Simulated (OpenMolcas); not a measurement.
# CH4AlClF− (SMILES [F][AlH2-][CH2]Cl), step by step

Wanted: a series of 8 runs (HF/ANO-XS-MB, CASSCF(4,4)/ANO-XS-VDZP, RASSCF(4,8)/ANO-XS-VDZP, MC-PDFT[ftrevPBE](4,4)/ANO-XS-VDZP, CASPT2[IPEA 0](4,4)/ANO-XS-VDZP, CASPT2[IPEA 0.1](4,4)/ANO-XS-VDZP) of CH4AlClF−. 

Program for the calculation: OpenMolcas 26.06.

3 further runs of the same task are left out: 3 set aside as unsound or not needed.

## 1. Starting point

CH4AlClF−: 8 atoms, total charge -1, spin state singlet. SMILES: `[F][AlH2-][CH2]Cl`. The shape comes from GFN2-xTB, which is rough for such elements, and wasn't checked as a minimum. This is one conformer, not always the lowest.

Bond lengths: F1–Al2 1.692 Å, Al2–C3 2.071 Å, C3–Cl4 1.796 Å, Al2–H5 1.588 Å, Al2–H6 1.588 Å, C3–H7 1.098 Å, C3–H8 1.097 Å. Some angles: F1–Al2–C3 109.0°, Al2–C3–Cl4 89.7°, F1–Al2–H5 109.7°, F1–Al2–H6 109.9°, C3–Al2–H5 107.1°, C3–Al2–H6 106.7°, Al2–C3–H7 123.0°, Al2–C3–H8 123.5°, Cl4–C3–H7 104.3°, Cl4–C3–H8 104.4°.

## 2. The energy at HF/ANO-XS-MB (DKH2) (run 1)

File step1.inp:

```
&GATEWAY
  BasisSet
  F.ANO-XS-MB....
  F1 -1.976710 1.180010 0.359690 angstrom
  End of Basis
  BasisSet
  Al.ANO-XS-MB....
  Al2 -0.374850 0.929730 -0.124560 angstrom
  End of Basis
  BasisSet
  C.ANO-XS-MB....
  C3 0.138480 -1.043290 0.241570 angstrom
  End of Basis
  BasisSet
  Cl.ANO-XS-MB....
  Cl4 1.769130 -0.735300 -0.444090 angstrom
  End of Basis
  BasisSet
  H.ANO-XS-MB....
  H5 -0.247280 1.162630 -1.690420 angstrom
  H6 0.601360 1.826090 0.751000 angstrom
  H7 0.337060 -1.431750 1.249570 angstrom
  H8 -0.247190 -1.888130 -0.342760 angstrom
  End of Basis

&SEWARD
  Relativistic=R02E00

&SCF
  Charge=-1
  PrOrbitals=0
```

Launch:

```console
$ export MOLCAS_MEM=1860
$ pymolcas step1.inp > step1.log
```

What it wrote:

```text
--- Start Module: gateway ---
[...]
--- Stop Module: gateway /rc=_RC_ALL_IS_WELL_ ---
--- Start Module: seward ---
[...]
      Basis functions           32
--- Stop Module: seward /rc=_RC_ALL_IS_WELL_ ---
--- Start Module: scf ---
[...]
       Convergence after  13 Iterations
[...]
::    Total SCF energy                               -842.8506599213
[...]
      Total spin, S                                     0.0000000000
[...]
      Total electronic charge=   50.000000
      Total            charge=   -1.000000
[...]
      Dipole Moment (debye):
      Origin of the operator (angstrom)=    0.1681    0.0922   -0.0948
                   X=  1.7319E+00               Y= -2.9952E+00               Z=  2.1490E-01           Total=  3.4665E+00
      Center of Charge (angstrom)
[...]
--- Stop Module: scf /rc=_RC_ALL_IS_WELL_ ---
[...]
```

It took 1.9 s on 1 thread of Arm Neoverse V2, shared host; peak memory 0.37 GiB.

## 3. The energy at CASSCF(4,4)/ANO-XS-VDZP (DKH2, RICD fitting) (run 2)

File step2.inp:

```
* CH4AlClF CASSCF

&GATEWAY
  BasisSet
  F.ANO-XS-MB....
  F1 -1.976710 1.180010 0.359690 angstrom
  End of Basis
  BasisSet
  Al.ANO-XS-MB....
  Al2 -0.374850 0.929730 -0.124560 angstrom
  End of Basis
  BasisSet
  C.ANO-XS-MB....
  C3 0.138480 -1.043290 0.241570 angstrom
  End of Basis
  BasisSet
  Cl.ANO-XS-MB....
  Cl4 1.769130 -0.735300 -0.444090 angstrom
  End of Basis
  BasisSet
  H.ANO-XS-MB....
  H5 -0.247280 1.162630 -1.690420 angstrom
  H6 0.601360 1.826090 0.751000 angstrom
  H7 0.337060 -1.431750 1.249570 angstrom
  H8 -0.247190 -1.888130 -0.342760 angstrom
  End of Basis

&SEWARD
  Relativistic=R02E00

&RASSCF
  FileOrb=$CurrDir/step1.ScfOrb
  Alter=4
  1 15 24
  1 17 25
  1 26 31
  1 27 32
  Spin=1
  Nactel=4 0 0
  Inactive=23
  Ras2=4
  OrbListing=Nothing
>>> COPY $Project.RunFile RUNFIL1
>>> COPY $Project.RasOrb INPORB

&GATEWAY
  BasisSet
  F.ANO-XS-VDZP....
  F1 -1.976710 1.180010 0.359690 angstrom
  End of Basis
  BasisSet
  Al.ANO-XS-VDZP....
  Al2 -0.374850 0.929730 -0.124560 angstrom
  End of Basis
  BasisSet
  C.ANO-XS-VDZP....
  C3 0.138480 -1.043290 0.241570 angstrom
  End of Basis
  BasisSet
  Cl.ANO-XS-VDZP....
  Cl4 1.769130 -0.735300 -0.444090 angstrom
  End of Basis
  BasisSet
  H.ANO-XS-VDZP....
  H5 -0.247280 1.162630 -1.690420 angstrom
  H6 0.601360 1.826090 0.751000 angstrom
  H7 0.337060 -1.431750 1.249570 angstrom
  H8 -0.247190 -1.888130 -0.342760 angstrom
  End of Basis
  RICD

&SEWARD
  Relativistic=R02E00
>>> COPY $Project.RunFile RUNFIL2

&EXPBAS

&RASSCF
  FileOrb=$Project.ExpOrb
  Spin=1
  Nactel=4 0 0
  Inactive=23
  Ras2=4
  OrbListing=Nothing
  OrbAppear=Compact
```

Launch:

```console
$ export MOLCAS_MEM=1860
$ pymolcas step2.inp > step2.log
```

What it wrote:

```text
[...]
      Basis functions           32
[...]
      Number of active orbitals                  4
[...]
      Spin quantum number                      0.0
[...]
      Active orbitals                            4
[...]
      Number of CSFs                            20
[...]
      Number of root(s) required                 1
[...]
      Convergence after 10 iterations
[...]
      printout of CI-coefficients larger than  0.05 for root  1
      energy=    -842.879891
      conf/sym  1111     Coeff  Weight
             1  2200  -0.99061 0.98132
             6  2020   0.07037 0.00495
            10  udud  -0.07290 0.00532
            14  0202   0.05984 0.00358
      Natural orbitals and occupation numbers for root  1
      sym 1:   1.983809   1.978646   0.018858   0.018687
      ************************************************************************************************************************
      *                                                    Final results                                                     *
[...]
::    RASSCF root number  1 Total energy:   -842.87989125
[...]
      Basis functions           84
[...]
      Convergence after 12 iterations
[...]
      Natural orbitals and occupation numbers for root  1
      sym 1:   1.982358   1.979112   0.019118   0.019412
      ************************************************************************************************************************
      *                                                    Final results                                                     *
[...]
::    RASSCF root number  1 Total energy:   -843.08209845
[...]
      Dipole Moment (debye):
      Origin of the operator (angstrom)=    0.1681    0.0922   -0.0948
                   X=  1.4298E+00               Y= -3.5636E+00               Z=  4.7108E-01           Total=  3.8685E+00
      Center of Charge (angstrom)
[...]
```

Wall time 6 s (1 thread of Arm Neoverse V2, shared host); peak memory 0.37 GiB.

Runs 3 to 8 aren't shown in full; the table further down has their settings and results.

## 4. A calculation of the kind “spin-orbit” at CASPT2[IPEA 0.1](4,4)/ANO-XS-VDZP (DKH2, RICD fitting, ipea shift 0.1 Eh, pt2 variant SS, real shift 0.3 Eh, second multiplicity 3) (run 9)

File step9.inp:

```
* CH4AlClF CASPT2
&gateway
basisset
F.ANO-XS-VDZP....
F1 -1.976710 1.180010 0.359690 angstrom
End of Basis
basisset
Al.ANO-XS-VDZP....
Al2 -0.374850 0.929730 -0.124560 angstrom
End of Basis
basisset
C.ANO-XS-VDZP....
C3 0.138480 -1.043290 0.241570 angstrom
End of Basis
basisset
Cl.ANO-XS-VDZP....
Cl4 1.769130 -0.735300 -0.444090 angstrom
End of Basis
basisset
H.ANO-XS-VDZP....
H5 -0.247280 1.162630 -1.690420 angstrom
H6 0.601360 1.826090 0.751000 angstrom
H7 0.337060 -1.431750 1.249570 angstrom
H8 -0.247190 -1.888130 -0.342760 angstrom
End of Basis
ricd
amfi
angmom = 0.0 0.0 0.0
&seward
relativistic = R02E00
&rasscf
fileorb = $CurrDir/step2.RasOrb
spin = 1
nactel = 4 0 0
inactive = 23
ras2 = 4
orblisting = Nothing
orbappear = Compact
&caspt2
ipea = 0.1
shift = 0.3
>>> COPY $Project.JobMix JOB001
&rasscf
fileorb = $CurrDir/step2.RasOrb
spin = 3
nactel = 4 0 0
inactive = 23
ras2 = 4
orblisting = Nothing
orbappear = Compact
&caspt2
ipea = 0.1
shift = 0.3
>>> COPY $Project.JobMix JOB002
&rassi
nrofjobiphs = 2 all
spinorbit
ejob
socoupling = 10
```

Launch:

```console
$ export MOLCAS_MEM=1860
$ pymolcas step9.inp > step9.log
```

What it wrote:

```text
[...]
      Basis functions           84
[...]
      Number of active orbitals                  4
[...]
      Spin quantum number                      0.0
[...]
      Active orbitals                            4
[...]
      Number of CSFs                            20
[...]
      Number of root(s) required                 1
[...]
      Convergence after  4 iterations
[...]
      printout of CI-coefficients larger than  0.05 for root  1
      energy=    -843.082098
      conf/sym  1111     Coeff  Weight
             1  2200  -0.99037 0.98084
             6  2020   0.06806 0.00463
            10  udud  -0.08465 0.00717
            14  0202   0.06240 0.00389
      Natural orbitals and occupation numbers for root  1
      sym 1:   1.982358   1.979113   0.019117   0.019412
      ************************************************************************************************************************
      *                                                    Final results                                                     *
[...]
::    RASSCF root number  1 Total energy:   -843.08209845
[...]
::    CASPT2 Root  1     Total energy:   -843.59043763
[...]
      Convergence after 33 iterations
[...]
      Natural orbitals and occupation numbers for root  1
      sym 1:   1.000448   1.980386   0.019323   0.999843
      ************************************************************************************************************************
      *                                                    Final results                                                     *
[...]
::    SO-RASSI State    1     Total energy:    -843.59043821659236
::    SO-RASSI State    2     Total energy:    -843.37278870325395
::    SO-RASSI State    3     Total energy:    -843.37278870325395
::    SO-RASSI State    4     Total energy:    -843.37278811714816
[...]
```

Run time: 13 s. Hardware: 1 thread of Arm Neoverse V2, shared host; peak memory 0.084 GiB.

## 5. Energy and gradient at CASSCF(4,4)/ANO-XS-VDZP (DKH2, RICD fitting, root 1) (run 10)

File step10.inp:

```
* CH4AlClF CASSCF

&GATEWAY
 BasisSet
 F.ANO-XS-VDZP....
 F1 -1.976710 1.180010 0.359690 angstrom
 End of Basis
 BasisSet
 Al.ANO-XS-VDZP....
 Al2 -0.374850 0.929730 -0.124560 angstrom
 End of Basis
 BasisSet
 C.ANO-XS-VDZP....
 C3 0.138480 -1.043290 0.241570 angstrom
 End of Basis
 BasisSet
 Cl.ANO-XS-VDZP....
 Cl4 1.769130 -0.735300 -0.444090 angstrom
 End of Basis
 BasisSet
 H.ANO-XS-VDZP....
 H5 -0.247280 1.162630 -1.690420 angstrom
 H6 0.601360 1.826090 0.751000 angstrom
 H7 0.337060 -1.431750 1.249570 angstrom
 H8 -0.247190 -1.888130 -0.342760 angstrom
 End of Basis
 RICD

&SEWARD
 Relativistic=R02E00

&RASSCF
 FileOrb=$CurrDir/step2.RasOrb
 Spin=1
 Nactel=4 0 0
 Inactive=23
 Ras2=4
 OrbListing=Nothing
 OrbAppear=Compact

&ALASKA
```

Launch:

```console
$ export MOLCAS_MEM=1860
$ pymolcas step10.inp > step10.log
```

What it wrote:

```text
--- Start Module: gateway ---
[...]
--- Stop Module: gateway /rc=_RC_ALL_IS_WELL_ ---
[...]
      Basis functions           84
[...]
--- Start Module: rasscf ---
[...]
      Number of active orbitals                  4
[...]
      Spin quantum number                      0.0
[...]
      Active orbitals                            4
[...]
      Number of CSFs                            20
[...]
      Number of root(s) required                 1
[...]
      Convergence after  4 iterations
[...]
      printout of CI-coefficients larger than  0.05 for root  1
      energy=    -843.082098
      conf/sym  1111     Coeff  Weight
             1  2200  -0.99037 0.98084
             6  2020   0.06806 0.00463
            10  udud  -0.08465 0.00717
            14  0202   0.06240 0.00389
      Natural orbitals and occupation numbers for root  1
      sym 1:   1.982358   1.979113   0.019117   0.019412
      ************************************************************************************************************************
      *                                                    Final results                                                     *
[...]
::    RASSCF root number  1 Total energy:   -843.08209845
[...]
      Total electronic charge=   50.000000
      Total            charge=   -1.000000
[...]
      Dipole Moment (debye):
      Origin of the operator (angstrom)=    0.1681    0.0922   -0.0948
                   X=  1.4298E+00               Y= -3.5635E+00               Z=  4.7106E-01           Total=  3.8685E+00
      Center of Charge (angstrom)
[...]
--- Stop Module: rasscf /rc=_RC_ALL_IS_WELL_ ---
[...]
--- Start Module: alaska ---
[...]
--- Stop Module: alaska /rc=_RC_ALL_IS_WELL_ ---
[...]
```

Run time: 4.5 s. Hardware: 1 thread of Arm Neoverse V2, shared host; peak memory 0.084 GiB.

## 6. Overview of the runs

```
run                                                                                                                                level  integral approximation  active rule  energy (Eh)  wall time
  1                                                                                                                  HF/ANO-XS-MB (DKH2)                    none            –  -842.850660      1.9 s
  2                                                                                         CASSCF(4,4)/ANO-XS-VDZP (DKH2, RICD fitting)                    RICD    bond pair  -843.082098        6 s
  3                                                                                         RASSCF(4,8)/ANO-XS-VDZP (DKH2, RICD fitting)                    RICD    bond pair  -843.086003       65 s
  5                                                                              MC-PDFT[ftrevPBE](4,4)/ANO-XS-VDZP (DKH2, RICD fitting)                    RICD    bond pair  -845.002029      4.5 s
  6      CASPT2[IPEA 0](4,4)/ANO-XS-VDZP (DKH2, RICD fitting, casscf thresholds set, ipea shift 0 Eh, pt2 variant SS, real shift 0.3 Eh)                    RICD    bond pair  -843.590732      4.5 s
  8                              CASPT2[IPEA 0](4,4)/ANO-XS-VDZP (DKH2, RICD fitting, ipea shift 0 Eh, pt2 variant SS, sigma1 shift 0.2)                    RICD    bond pair  -843.595011      4.5 s
  9  CASPT2[IPEA 0.1](4,4)/ANO-XS-VDZP (DKH2, RICD fitting, ipea shift 0.1 Eh, pt2 variant SS, real shift 0.3 Eh, second multiplicity 3)                    RICD    bond pair  -843.590438       13 s
 10                                                                                 CASSCF(4,4)/ANO-XS-VDZP (DKH2, RICD fitting, root 1)                    RICD    bond pair  -843.082098      4.5 s
```

## 7. Outcome

```
                                                 quantity          value
            run 10, CASSCF(4,4)/ANO-XS-VDZP: total energy  -843.08210 Eh
run 10, CASSCF(4,4)/ANO-XS-VDZP: largest force on an atom     2.271 eV/Å
```

**Reading.** In run 1 the basis is minimal, so the values are rough. All runs together took 1.7 min, the longest 65 s.
